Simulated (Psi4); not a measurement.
# CHBrF (SMILES F[CH]Br) at UCAM-B3LYP/def2-SVP (sweep point 4)

What is the vertical ionisation energy of CHBrF at UCAM-B3LYP/def2-SVP (sweep point 4)? 

The calculation is run with Psi4 1.11.

4 further runs of the same task are left out: 4 set aside as unsound or not needed.

## 1. Starting point

The species is CHBrF (4 atoms), meant as a doublet with charge 0. SMILES: `F[CH]Br`. Geometry: relaxed at PBE0-D4/def2-TZVP.

Bond lengths: F1–C2 1.322 Å, C2–Br3 1.863 Å, C2–H4 1.086 Å. Angles: F1–C2–Br3 115.3°, F1–C2–H4 114.5°, Br3–C2–H4 116.6°.

## 2. The energy at UCAM-B3LYP/def2-SVP (sweep point 4)

The input, chbrf.in:

```
memory 1.6 GB

molecule geom {
  0 2
  F     -0.273300    -1.047600     0.789100
  C      0.224500    -0.188500    -0.084400
  Br    -1.030200     0.869300    -0.965500
  H      1.134400     0.306500     0.240500
  symmetry c1
}

set globals {
  basis                def2-SVP
  reference            uks
  puream               true
  scf_type             pk
  dft_radial_points    50
  dft_spherical_points 194
  maxiter              150
}

energy_value = energy('cam-b3lyp')
print_variables()
```

Run with:

```
$ psi4 -n 1 chbrf.in chbrf.out
```

chbrf.out:

```text
[...]
  Running in c1 symmetry.
[...]
  Nuclear repulsion =  155.414723972861935
[...]
  Multiplicity = 2
[...]
  Nalpha       = 26
  Nbeta        = 25
[...]
    Number of basis functions: 65
[...]
   @UKS iter   1: -2712.03530799684177   -1.45747e+00   1.97415e-02 ADIIS/DIIS
[...]
   @UKS iter  10: -2712.28904841055510   -8.69568e-09   3.17421e-07 DIIS
[...]
   @S^2 Observed:                7.536576539E-01
[...]
    Orbital Energies [Eh]
    ---------------------
    Alpha Occupied:
       1A   -482.874894     2A    -62.550992     3A    -56.385185
       4A    -56.382056     5A    -56.381585     6A    -24.798945
       7A    -10.393879     8A     -8.781146     9A     -6.616020
      10A     -6.604168    11A     -6.602977    12A     -2.732338
      13A     -2.729036    14A     -2.728158    15A     -2.718741
      16A     -2.718722    17A     -1.320155    18A     -0.912182
      19A     -0.740139    20A     -0.619166    21A     -0.577143
      22A     -0.571078    23A     -0.449622    24A     -0.402110
      25A     -0.371457    26A     -0.286115
    Alpha Virtual:
[...]
  @UKS Final Energy: -2712.28904841055510
   => Energetics <=
    Nuclear Repulsion Energy =            155.4147239728619354
    One-Electron Energy =               -4081.7890583048565531
    Two-Electron Energy =                1297.5791558308699223
    DFT Exchange-Correlation Energy =     -83.4938699094306713
    Empirical Dispersion Energy =           0.0000000000000000
    VV10 Nonlocal Energy =                  0.0000000000000000
    Total Energy =                      -2712.2890484105550968
[...]
 Multipole Moments:
 ------------------------------------------------------------------------------------
     Multipole            Electronic (a.u.)      Nuclear  (a.u.)        Total (a.u.)
 ------------------------------------------------------------------------------------
 L = 1.  Multiply by 2.5417464519 to convert [e a0] to [Debye]
 Dipole X            :         -3.3804403            3.7188110            0.3383707
 Dipole Y            :          2.7654363           -2.4958808            0.2695555
 Dipole Z            :         -2.8696653            2.9056500            0.0359847
 Magnitude           :                                                    0.4341081
[...]
```

It took 4.5 s on 1 thread of Intel Xeon Platinum 8488C (Sapphire Rapids), shared host; peak memory 0.32 GiB.

## 3. The singlet cation, same level

The input, job.inp:

```
memory 1.6 GB

molecule mol {
  1 1
  F     -0.273300    -1.047600     0.789100
  C      0.224500    -0.188500    -0.084400
  Br    -1.030200     0.869300    -0.965500
  H      1.134400     0.306500     0.240500
  units angstrom
  symmetry c1
}

set globals {
  puream true
  scf_type pk
  dft_radial_points 50
  dft_spherical_points 194
}

e_tot = energy("cam-b3lyp/def2-SVP")
```

Run with:

```
$ psi4 -i job.inp -o job.out -n 1
```

job.out:

```text
[...]
  Running in c1 symmetry.
[...]
  Nuclear repulsion =  155.414723972861935
[...]
  Multiplicity = 1
[...]
  Nalpha       = 25
  Nbeta        = 25
[...]
    Number of basis functions: 65
[...]
   @RKS iter   1: -2711.66084513448868   -1.08301e+00   2.00077e-02 DIIS/ADIIS
[...]
   @RKS iter  10: -2711.95180005564771   -1.64405e-08   2.87694e-07 DIIS
[...]
    Orbital Energies [Eh]
    ---------------------
    Doubly Occupied:
       1A   -483.180364     2A    -62.855333     3A    -56.690060
       4A    -56.686993     5A    -56.684932     6A    -25.113321
       7A    -10.758658     8A     -9.084764     9A     -6.920713
      10A     -6.909744    11A     -6.902893    12A     -3.037124
      13A     -3.035068    14A     -3.029689    15A     -3.021054
      16A     -3.020460    17A     -1.620651    18A     -1.203397
      19A     -1.028404    20A     -0.914798    21A     -0.865269
      22A     -0.851433    23A     -0.738655    24A     -0.663257
      25A     -0.642212
[...]
  @RKS Final Energy: -2711.95180005564771
   => Energetics <=
    Nuclear Repulsion Energy =            155.4147239728619354
    One-Electron Energy =               -4066.4156199758103867
    Two-Electron Energy =                1282.2761687397544392
    DFT Exchange-Correlation Energy =     -83.2270727924533134
    Empirical Dispersion Energy =           0.0000000000000000
    VV10 Nonlocal Energy =                  0.0000000000000000
    Total Energy =                      -2711.9518000556472543
[...]
 Multipole Moments:
 ------------------------------------------------------------------------------------
     Multipole            Electronic (a.u.)      Nuclear  (a.u.)        Total (a.u.)
 ------------------------------------------------------------------------------------
 L = 1.  Multiply by 2.5417464519 to convert [e a0] to [Debye]
 Dipole X            :         -2.6001288            3.7188110            1.1186822
 Dipole Y            :          2.3460010           -2.4958808           -0.1498799
 Dipole Z            :         -2.5893578            2.9056500            0.3162922
 Magnitude           :                                                    1.1721581
[...]
```

Wall time 3.6 s (1 thread of Intel Xeon Platinum 8488C (Sapphire Rapids), shared host); peak memory 0.31 GiB.

## 4. Summary of results

At UCAM-B3LYP/def2-SVP (sweep point 4):

```
                                          quantity           value
                       doublet CHBrF: total energy  -2712.28905 Eh
                      doublet CHBrF: dipole moment          1.10 D
 doublet CHBrF: HOMO energy (highest over α and β)        -7.79 eV
  doublet CHBrF: LUMO energy (lowest over α and β)        -0.64 eV
                               doublet CHBrF: ⟨S²⟩           0.754
                      singlet cation: total energy  -2711.95180 Eh
                       singlet cation: HOMO energy       -17.48 eV
                       singlet cation: LUMO energy       -10.39 eV
                     singlet cation: HOMO–LUMO gap         7.08 eV
vertical ionisation energy (to the singlet cation)        9.177 eV
```

**Reading.** The vertical ionisation energy comes to 9.18 eV (885 kJ/mol). Only the singlet of the ionised species was computed; a triplet could lie lower.
